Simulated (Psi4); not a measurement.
**Si2NH5F (SMILES F[SiH2]N[SiH2]): U-wB97M-V/6-31G(d) (spherical functions)**

Aim: the vertical ionisation energy of Si2NH5F at U-wB97M-V/6-31G* (spherical functions), from 2 runs. 

The results are computed with Psi4 1.11.

2 further runs of the same task are left out: 2 set aside as unsound or not needed. Runs told in other sessions of the task aren't counted.

## 1. The molecule

Si2NH5F: 9 atoms, total charge 0, spin state doublet. As SMILES, `F[SiH2]N[SiH2]`. The coordinates come from a PBE0-D4/def2-TZVP relaxation. This is one conformer, not always the lowest.

Bond lengths: F1–Si2 1.600 Å, Si2–N3 1.712 Å, N3–Si4 1.736 Å, Si2–H5 1.480 Å, Si2–H6 1.477 Å, N3–H7 1.012 Å, Si4–H8 1.489 Å, Si4–H9 1.494 Å. Some angles: F1–Si2–N3 112.4°, Si2–N3–Si4 128.4°, F1–Si2–H5 106.1°, F1–Si2–H6 106.9°, N3–Si2–H5 109.2°, N3–Si2–H6 108.5°, Si2–N3–H7 115.7°, Si4–N3–H7 115.2°, N3–Si4–H8 106.6°, N3–Si4–H9 109.5°.

## 2. A single-point energy at U-wB97M-V/6-31G(d) (spherical functions)

Contents of job.json:

```json
{
  "schema_name": "qcschema_input",
  "schema_version": 1,
  "molecule": {
    "schema_name": "qcschema_molecule",
    "schema_version": 2,
    "symbols": ["F", "Si", "N", "Si", "H", "H", "H", "H", "H"],
    "geometry": [-3.36031099, 2.28448991, -2.23327833, -0.54424112, 2.12329627, -1.14309533, 0.45636886, -0.92861142, -0.76155963, 0.04459754, -2.89808398, 1.82906592, 1.08904917, 3.39980627, -3.02129413, -0.57220907, 3.36333456, 1.35833514, 1.13459157, -1.78049995, -2.3328669, -0.46543954, -1.22832198, 4.03683295, 2.38445642, -4.42328194, 2.23497909],
    "molecular_charge": 0,
    "molecular_multiplicity": 2,
    "fix_symmetry": "c1",
    "fix_com": true,
    "fix_orientation": true
  },
  "driver": "energy",
  "model": {
    "method": "wb97m-v",
    "basis": "6-31G*"
  },
  "keywords": {
    "reference": "uks",
    "puream": true,
    "e_convergence": 1e-09,
    "d_convergence": 1e-08,
    "scf_type": "pk",
    "dft_radial_points": 99,
    "dft_spherical_points": 590,
    "maxiter": 100
  }
}
```

The run is started by

```sh
$ psi4 --qcschema job.json -n 1 --memory 2200MB
```

stdout:

```text
[...]
  Running in c1 symmetry.
[...]
  Nuclear repulsion =  217.045251755645722
[...]
  Multiplicity = 2
[...]
  Nalpha       = 25
  Nbeta        = 24
[...]
    Number of basis functions: 74
[...]
   @UKS iter   1:  -736.33033495332495   -6.11046e-01   8.47594e-03 ADIIS/DIIS
[...]
   @UKS iter  13:  -736.49750854420995   -3.18323e-12   3.87394e-09 DIIS
[...]
   @S^2 Observed:                7.510517043E-01
[...]
    Orbital Energies [Eh]
    ---------------------
    Alpha Occupied:
       1A    -66.448188     2A    -66.418124     3A    -24.894305
       4A    -14.516852     5A     -5.481817     6A     -5.457455
       7A     -3.796790     8A     -3.795188     9A     -3.794205
      10A     -3.773971    11A     -3.770244    12A     -3.769084
      13A     -1.303218    14A     -0.986277    15A     -0.677080
      16A     -0.654964    17A     -0.581443    18A     -0.550421
      19A     -0.543619    20A     -0.518406    21A     -0.469158
      22A     -0.448789    23A     -0.429341    24A     -0.417354
      25A     -0.273099
    Alpha Virtual:
[...]
  @UKS Final Energy:  -736.49750854420995
   => Energetics <=
    Nuclear Repulsion Energy =            217.0452517556457224
    One-Electron Energy =               -1451.3074704237860715
    Two-Electron Energy =                 543.3388738947569436
    DFT Exchange-Correlation Energy =     -45.7745260059774992
    Empirical Dispersion Energy =           0.0000000000000000
    VV10 Nonlocal Energy =                  0.2003622351509735
    Total Energy =                       -736.4975085442099498
  UHF NO Occupations:
  HONO-2 :   23  A 1.9999316
  HONO-1 :   24  A 1.9996292
[...]
 Multipole Moments:
 ------------------------------------------------------------------------------------
     Multipole            Electronic (a.u.)      Nuclear  (a.u.)        Total (a.u.)
 ------------------------------------------------------------------------------------
 L = 1.  Multiply by 2.5417464519 to convert [e a0] to [Debye]
 Dipole X            :         31.0356287          -30.4727785            0.5628502
 Dipole Y            :         -2.7827869            2.5441383           -0.2386486
 Dipole Z            :         13.3981817          -13.5508480           -0.1526663
 Magnitude           :                                                    0.6301274
[...]
```

The result, in JSON:

```text
{
 "driver": "energy",
 "model": {
  "method": "wb97m-v",
  "basis": "6-31G*"
 },
 "success": true,
 "return_result": -736.49750854421,
 "properties": {
  "calcinfo_nbasis": 74,
  "calcinfo_nmo": 74,
  "calcinfo_nalpha": 25,
  "calcinfo_nbeta": 24,
  "calcinfo_natom": 9,
  "nuclear_repulsion_energy": 217.04525175564572,
  "return_energy": -736.49750854421,
  "scf_one_electron_energy": -1451.307470423786,
  "scf_two_electron_energy": 543.338873894757,
  "scf_vv10_energy": 0.20036223515097346,
  "scf_xc_energy": -45.7745260059775,
  "scf_dipole_moment": [0.5628502028971738, -0.23864862865297765, -0.15266630016699878],
  "scf_total_energy": -736.49750854421,
  "scf_iterations": 13
 }
}
```

It took 5.6 min on 1 thread of Intel Xeon Platinum 8259CL at 2.50GHz (Skylake/Cascade Lake), shared host; peak memory 1.4 GiB.

## 3. The singlet cation, same level

Contents of fh5nsi2.in:

```
memory 2200 mb

molecule {
  1 1
  F
  Si 1 1.600246
  N 2 1.711537 1 112.39074
  Si 3 1.735808 2 128.38013 1 -87.09924
  H 2 1.480254 1 106.10212 3 119.30613
  H 2 1.477498 5 113.87365 1 -117.24676
  H 3 1.011643 2 115.67555 6 -159.48388
  H 4 1.48947 3 106.62122 7 169.1777
  H 4 1.493549 8 110.97708 3 119.19123
  units angstrom
  symmetry c1
  no_reorient
  no_com
}

set basis 6-31G*
set reference rks
set puream true
set e_convergence 1e-09
set d_convergence 1e-08
set scf_type pk
set dft_radial_points 99
set dft_spherical_points 590

energy("wb97m-v")
```

The run is started by

```sh
$ psi4 -n 1 fh5nsi2.in fh5nsi2.out
```

fh5nsi2.out:

```text
[...]
  Running in c1 symmetry.
[...]
  Nuclear repulsion =  217.045219290877668
[...]
  Multiplicity = 1
[...]
  Nalpha       = 24
  Nbeta        = 24
[...]
    Number of basis functions: 74
[...]
   @RKS iter   1:  -736.03993003636310   -3.20642e-01   8.13806e-03 DIIS/ADIIS
[...]
   @RKS iter  12:  -736.21335085998487   -8.64020e-12   8.04505e-09 DIIS
[...]
    Orbital Energies [Eh]
    ---------------------
    Doubly Occupied:
       1A    -66.716264     2A    -66.623583     3A    -25.052799
       4A    -14.765771     5A     -5.751344     6A     -5.658548
       7A     -4.068681     8A     -4.062702     9A     -4.061477
      10A     -3.973856    11A     -3.972192    12A     -3.969870
      13A     -1.459877    14A     -1.220444    15A     -0.900178
      16A     -0.865553    17A     -0.778268    18A     -0.736551
      19A     -0.711082    20A     -0.697391    21A     -0.687769
      22A     -0.647059    23A     -0.635474    24A     -0.590554
[...]
  @RKS Final Energy:  -736.21335085998487
   => Energetics <=
    Nuclear Repulsion Energy =            217.0452192908776681
    One-Electron Energy =               -1440.7789733589884236
    Two-Electron Energy =                 532.9477218685079833
    DFT Exchange-Correlation Energy =     -45.6251253534243304
    Empirical Dispersion Energy =           0.0000000000000000
    VV10 Nonlocal Energy =                  0.1978066930422467
    Total Energy =                       -736.2133508599848710
[...]
 Multipole Moments:
 ------------------------------------------------------------------------------------
     Multipole            Electronic (a.u.)      Nuclear  (a.u.)        Total (a.u.)
 ------------------------------------------------------------------------------------
 L = 1.  Multiply by 2.5417464519 to convert [e a0] to [Debye]
 Dipole X            :          0.1530056           -0.9670872           -0.8140816
 Dipole Y            :         -1.1042027           -1.3478974           -2.4521002
 Dipole Z            :         -4.0210394            5.6944822            1.6734428
 Magnitude           :                                                    3.0783006
[...]
```

It took 4.9 min on 1 thread of Intel Xeon Platinum 8259CL at 2.50GHz (Skylake/Cascade Lake), shared host; peak memory 1.4 GiB.

## 4. What came out

Level: U-wB97M-V/6-31G* (spherical functions).

| quantity | value |
| --- | --- |
| doublet Si2NH5F: total energy | -736.49751 Eh |
| doublet Si2NH5F: dipole moment | 1.60 D |
| doublet Si2NH5F: HOMO energy (highest over α and β) | -7.43 eV |
| doublet Si2NH5F: LUMO energy (lowest over α and β) | -0.38 eV |
| doublet Si2NH5F: ⟨S²⟩ | 0.751 |
| singlet cation: total energy | -736.21335 Eh |
| singlet cation: HOMO energy | -16.07 eV |
| singlet cation: LUMO energy | -7.98 eV |
| singlet cation: HOMO–LUMO gap | 8.09 eV |
| vertical ionisation energy (to the singlet cation) | 7.732 eV |

**Reading.** Removing an electron at fixed nuclei costs 7.73 eV (746 kJ/mol). With no_com the log's rotational constants are taken about the origin, not the centre of mass, so they aren't the molecule's.
